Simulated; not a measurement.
# An N vacancy in zincblende AlN, 63 atoms, charge +3, part 3 of 3

PAW. Earlier steps stand in the parts before.

### Step 5. HSE06 single point

in.yaml reads:

```yaml
crystal:
  lattice:
    - [8.755444, 0.000000, 0.000000]
    - [0.000000, 8.755444, 0.000000]
    - [0.000000, 0.000000, 8.755444]
  atoms:
    - { symbol: Al, position: [0.998837, 0.997695, 0.998871] }
    - { symbol: Al, position: [0.006699, 0.009531, 0.492836] }
    - { symbol: Al, position: [0.022843, 0.477373, 0.022877] }
    - { symbol: Al, position: [0.999066, 0.497501, 0.500096] }
    - { symbol: Al, position: [0.492803, 0.009531, 0.006733] }
    - { symbol: Al, position: [0.500225, 0.997678, 0.500258] }
    - { symbol: Al, position: [0.500062, 0.497501, 0.999100] }
    - { symbol: Al, position: [0.476306, 0.476878, 0.476340] }
    - { symbol: Al, position: [0.249928, 0.247097, 0.000668] }
    - { symbol: Al, position: [0.249217, 0.247228, 0.498602] }
    - { symbol: Al, position: [0.250372, 0.750493, 0.997858] }
    - { symbol: Al, position: [0.248782, 0.750188, 0.501618] }
    - { symbol: Al, position: [0.749683, 0.243818, 0.005294] }
    - { symbol: Al, position: [0.749429, 0.243478, 0.494023] }
    - { symbol: Al, position: [0.732098, 0.761267, 0.989935] }
    - { symbol: Al, position: [0.767722, 0.762379, 0.508759] }
    - { symbol: Al, position: [0.249652, 0.998957, 0.249685] }
    - { symbol: Al, position: [0.249405, 0.993703, 0.749664] }
    - { symbol: Al, position: [0.249607, 0.499194, 0.249640] }
    - { symbol: Al, position: [0.249740, 0.506828, 0.749674] }
    - { symbol: Al, position: [0.749630, 0.993703, 0.249439] }
    - { symbol: Al, position: [0.749765, 0.013317, 0.749798] }
    - { symbol: Al, position: [0.749641, 0.506828, 0.249773] }
    - { symbol: Al, position: [0.749660, 0.460947, 0.749693] }
    - { symbol: Al, position: [0.000634, 0.247097, 0.249962] }
    - { symbol: Al, position: [0.005260, 0.243818, 0.749717] }
    - { symbol: Al, position: [0.997825, 0.750493, 0.250406] }
    - { symbol: Al, position: [0.989902, 0.761267, 0.732132] }
    - { symbol: Al, position: [0.498569, 0.247228, 0.249251] }
    - { symbol: Al, position: [0.493989, 0.243478, 0.749463] }
    - { symbol: Al, position: [0.501585, 0.750188, 0.248816] }
    - { symbol: Al, position: [0.508725, 0.762379, 0.767756] }
    - { symbol: N, position: [0.123962, 0.123915, 0.123995] }
    - { symbol: N, position: [0.132065, 0.124461, 0.624828] }
    - { symbol: N, position: [0.125350, 0.626232, 0.125383] }
    - { symbol: N, position: [0.118605, 0.625691, 0.626506] }
    - { symbol: N, position: [0.624794, 0.124461, 0.132098] }
    - { symbol: N, position: [0.621466, 0.128334, 0.621500] }
    - { symbol: N, position: [0.626472, 0.625691, 0.118638] }
    - { symbol: N, position: [0.374188, 0.375067, 0.125318] }
    - { symbol: N, position: [0.374528, 0.378111, 0.627204] }
    - { symbol: N, position: [0.374235, 0.874226, 0.125621] }
    - { symbol: N, position: [0.381768, 0.867105, 0.626965] }
    - { symbol: N, position: [0.872411, 0.378092, 0.125389] }
    - { symbol: N, position: [0.878600, 0.363033, 0.620431] }
    - { symbol: N, position: [0.872524, 0.866943, 0.117404] }
    - { symbol: N, position: [0.880520, 0.901593, 0.619687] }
    - { symbol: N, position: [0.375591, 0.124149, 0.375625] }
    - { symbol: N, position: [0.367564, 0.124107, 0.874697] }
    - { symbol: N, position: [0.374462, 0.625948, 0.374496] }
    - { symbol: N, position: [0.380914, 0.626240, 0.873247] }
    - { symbol: N, position: [0.874664, 0.124107, 0.367597] }
    - { symbol: N, position: [0.878130, 0.129046, 0.878164] }
    - { symbol: N, position: [0.873213, 0.626240, 0.380947] }
    - { symbol: N, position: [0.750806, 0.665499, 0.750840] }
    - { symbol: N, position: [0.125284, 0.375067, 0.374222] }
    - { symbol: N, position: [0.125355, 0.378092, 0.872445] }
    - { symbol: N, position: [0.125587, 0.874226, 0.374269] }
    - { symbol: N, position: [0.117370, 0.866943, 0.872557] }
    - { symbol: N, position: [0.627171, 0.378111, 0.374561] }
    - { symbol: N, position: [0.620397, 0.363033, 0.878633] }
    - { symbol: N, position: [0.626931, 0.867105, 0.381802] }
    - { symbol: N, position: [0.619654, 0.901593, 0.880554] }
  symmetry: { detect: false }
kpoints:
  mp_grid: { grid: [1, 1, 1], shift: [0.25, 0.25, 0.25] }
hamiltonian:
  xc: hse06
total_charge: 3
scf:
  occupations: { method: fermi_dirac, width: 0.01 }
output:
  forces: true
  eigenvalues: true
  populations: true
  charged_corrections: { epsilon: 8.5 }
  eigenstates: { kpoints: [[0.25, 0.25, 0.25]], e_range: [-6.0, 6.0], localisation: true }
```

Started as:

```
> dft run in.yaml --threads 8 --pin off --max-ram 118750MiB --runs-dir r --events-out ev --progress --plain --backend cuda --devices 0, --max-vram 170GiB
```

The log of this run was not kept. Its report gave:

| item | value |
| --- | --- |
| plane waves | 13205 |
| k points | 1 |
| bands | 187 |
| electrons | 248 |
| SCF iterations | 16 |
| outer exchange loops | 2 |
| free energy (eV) | -29221.9824 |
| E at zero smearing (eV) | -29221.9824 |
| Fermi energy (eV) | 7.612 |
| largest force (eV/Å) | 0.272 on atom 16 |
| monopole term (eV) | 2.470 |

It took 7.7 s on 1 × NVIDIA GB200 with 8 threads of Arm Neoverse-V2, shared host; peak host memory 2.4 GiB.

Top filled level 5.952 eV, lowest empty level 9.273 eV: 3.32 eV apart at the single k point (¼, ¼, ¼).

Frontier states and how far they spread:

| level (eV) | spin | filling | atoms sharing it | main element | its share | largest atom |
| --- | --- | --- | --- | --- | --- | --- |
| -0.44 | both | 2.00 | 32.3 | N | 0.84 | – |
| -0.41 | both | 2.00 | 25.4 | N | 0.84 | – |
| -0.34 | both | 2.00 | 17.7 | N | 0.85 | N46 (0.11) |
| -0.28 | both | 2.00 | 29.0 | N | 0.85 | – |
| -0.26 | both | 2.00 | 28.9 | N | 0.85 | – |
| -0.07 | both | 2.00 | 15.3 | N | 0.85 | N55 (0.19) |
| 0.00 | both | 2.00 | 13.3 | N | 0.85 | N55 (0.19) |
| 3.32 | both | 0.00 | 17.7 | Al | 0.60 | Al8 (0.11) |

### Step 6. Summary of results

This closing draws on all 3 parts.

```
                   level         time  top filled to lowest empty (eV)
      PBEsol, relaxation  3.7 s (GPU)                             1.84
                   HSE06    7 s (GPU)                             2.91
HSE06, at the band's top  7.7 s (GPU)                             3.32
```

```
                   quantity                             value
                 relaxation  7 recorded steps, 2.83 eV gained
              largest shift     0.39 Å (Al8 and others alike)
barrier forwards, backwards                     2.67, 2.67 eV
                       jump                       N by 3.11 Å
            band iterations                                 7
    top less start by HSE06                           2.97 eV
```

**In words.** The relaxation lowers the energy by 2.83 eV; the largest shift is 0.39 Å (Al8 and others alike). The PBEsol barrier is 2.67 eV forwards and 2.67 eV back, about 103 times kT at 300 K, without charge corrections. The cell's size and k points aren't converged for it. The top is a first-order saddle. On the same two geometries HSE06 gives 2.97 eV. At the same k points, PBEsol gives a spacing 1.07 eV smaller than the 2.91 eV of HSE06. In a defect cell this spacing can involve defect levels, so it need not be the gap.
